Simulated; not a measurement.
# TeAs2: a trial structure relaxed, part 3 of 3

Where does TeAs2 go from the start given, random cell with space group P4_2/mmc (No. 131)?

DFT PBE, scalar-relativistic, plane waves, PAW.

## Step 4: Relaxation repeated from the new cell

Contents of input.yaml:

```yaml
crystal:
  lattice:
    - [5.5067691096, 0.0, 0.0]
    - [0.0, 5.5067691096, 0.0]
    - [0.0, 0.0, 6.0358691672]
  atoms:
    - { symbol: Te, position: [0.0, 0.0, 0.0] }
    - { symbol: Te, position: [0.0, 0.0, 0.5] }
    - { symbol: As, position: [0.5, 0.2092284331, 0.0] }
    - { symbol: As, position: [0.5, 0.7907715669, 0.0] }
    - { symbol: As, position: [0.2092284331, 0.5, 0.5] }
    - { symbol: As, position: [0.7907715669, 0.5, 0.5] }
basis:
  ecutwfc: 420
kpoints:
  mp_grid: { grid: [8, 8, 6] }
hamiltonian:
  xc: pbe
scf:
  occupations: { method: gaussian, width: 0.1 }
output:
  forces: true
  stress: true
  eigenvalues: true
relax:
  adjacent_minimum: "off"
  f_tol: 0.01
  max_steps: 80
  cell: { stress_tol: 0.05 }
```

The run is started by

```console
> dft run input.yaml --threads 1 --pin off --max-ram 2560MiB --backend cpu --events-out ev --progress --plain --runs-dir out
```

Log, cut to the lines that bear on the results:

```text
Warning: RAYON_NUM_THREADS=1 ignored (pool sized by the plan → 1); use --threads N
[...]
Pseudopotentials: kind: paw
Pseudopotential: Te, paw, valence charge 16, recommended cutoff 420 eV (normal), Te.paw
Pseudopotential: As, paw, valence charge 15, recommended cutoff 420 eV (normal), As.paw
Functional definition: PBE
[...]
Crystal: 6 atoms, lattice volume = 183.035 Å³
[...]
  cell:  # Å, volume = 183.0348 Å³
    - [5.5067691096, 0.0, 0.0]
    - [0.0, 5.5067691096, 0.0]
    - [0.0, 0.0, 6.0358691672]
  atoms:
    - { symbol: Te, position: [0.0, 0.0, 0.0] }
    - { symbol: Te, position: [0.0, 0.0, 0.5] }
    - { symbol: As, position: [0.49999999999999994, 0.20922843309999997, 0.0] }
    - { symbol: As, position: [0.49999999999999994, 0.7907715668999998, 0.0] }
    - { symbol: As, position: [0.20922843309999997, 0.49999999999999994, 0.5] }
    - { symbol: As, position: [0.7907715668999998, 0.49999999999999994, 0.5] }
```

Wall time 72 s (1 thread of Arm Neoverse V1, shared host); peak memory 0.7 GiB.

Relaxation path:

```
step  E - E(step 1) (eV/cell)  largest force component (eV/Å)  pressure (GPa)  volume (Å³)
   1                   0.0000                          0.0002            0.02       183.03
   2                   0.0000                          0.0002            0.02       183.03
```

Step 1 is the start. Step 2 repeats the geometry before it on a plane-wave basis chosen anew for that cell, so its energy need not be comparable with the rows above.

|  | before | after | change |
| --- | --- | --- | --- |
| a (Å) | 5.507 | 5.507 | 0.0 % |
| b (Å) | 5.507 | 5.507 | 0.0 % |
| c (Å) | 6.036 | 6.036 | 0.0 % |
| volume (Å³/atom) | 30.51 | 30.51 | 0.0 % |
| shortest distance (Å) | 2.304 | 2.304 | 0.0 % |
| space group (0.01 Å) | P4_2/mmc | P4_2/mmc | same |

Forces and stress were held to the start's 16 operations: a distortion of lower symmetry was not tested.

## Step 5: Changed: pseudopotentials.kind nc, ecutwfc left out

Edit input.yaml of step 4 so:

```diff
@@ -12,4 +12,2 @@
     - { symbol: As, position: [0.7907715669, 0.5, 0.5] }
-basis:
-  ecutwfc: 420
 kpoints:
@@ -18,2 +16,3 @@
   xc: pbe
+  pseudopotentials: { kind: nc }
 scf:
@@ -22,8 +21,3 @@
   forces: true
+  eigenvalues: true
   stress: true
-  eigenvalues: true
-relax:
-  adjacent_minimum: "off"
-  f_tol: 0.01
-  max_steps: 80
-  cell: { stress_tol: 0.05 }
```

The run is started by

```console
> dft run input.yaml --threads 1 --pin off --max-ram 2560MiB --backend cpu --events-out ev --progress --plain --runs-dir out
```

Log, cut to the lines that bear on the results:

```text
Warning: RAYON_NUM_THREADS=1 ignored (pool sized by the plan → 1); use --threads N
[...]
Pseudopotentials: kind: nc
Pseudopotential: Te, nc, valence charge 16, recommended cutoff 1120 eV (normal), Te.nc.paw
Pseudopotential: As, nc, valence charge 15, recommended cutoff 1142.878222 eV (normal), As.nc.paw
Functional definition: PBE
[...]
Crystal: 6 atoms, lattice volume = 183.035 Å³
[...]
  atom   3  As     0.00000000     0.04240041    -0.00000000
  atom   4  As    -0.00000000    -0.04240041     0.00000000
  atom   5  As     0.04240041     0.00000000    -0.00000000
  atom   6  As    -0.04240041     0.00000000     0.00000000
[...]
--- Stress (GPa, compression-positive) ---
        0.100309       0.000000       0.000000
        0.000000       0.100309       0.000000
        0.000000       0.000000      -0.007777
  P = ⅓ Tr σ = 0.0643 GPa (0.643 kbar)
--- Band table (eV; the first three rows and the last of 60) ---
[...]
```

Wall time 3 min (1 thread of Arm Neoverse V1, shared host); peak memory 1.6 GiB.

```csv
run,ending,energy change,pressure (GPa),gap (eV),force (eV/Å),cycles,time
step 4,converged,-,0.0,0.00,0.00,-,72 s
variant,converged,not comparable,0.1,0.00,0.04,7,3 min
```

After a change of potentials the difference of the totals has no physical meaning; the largest force goes from 0.00 to 0.04 eV/Å. The cutoff changed too.

## Step 6: Results

The summary covers parts 1 to 3. Changes of volume or cell count from the first structure of part 1.

Formation energies count from the elements, computed with the same settings in runs not shown here.

| quantity | value |
| --- | --- |
| cell | a = 5.507 Å, b = 5.507 Å, c = 6.036 Å, α = 90.00°, β = 90.00°, γ = 90.00° |
| space group | P4_2/mmc (No. 131) |
| volume | 30.51 Å³/atom |
| gap on the mesh | none (metal) |
| formation energy from the elements | +0.429 eV/atom |

The space group stayed P4_2/mmc, and from the first guess the volume went from 29.07 to 30.51 Å³/atom. The formation energy of +0.43 eV/atom is positive, so the elements lie lower than this structure; another structure of the compound can lie lower. Spin-orbit coupling is left out for Te.
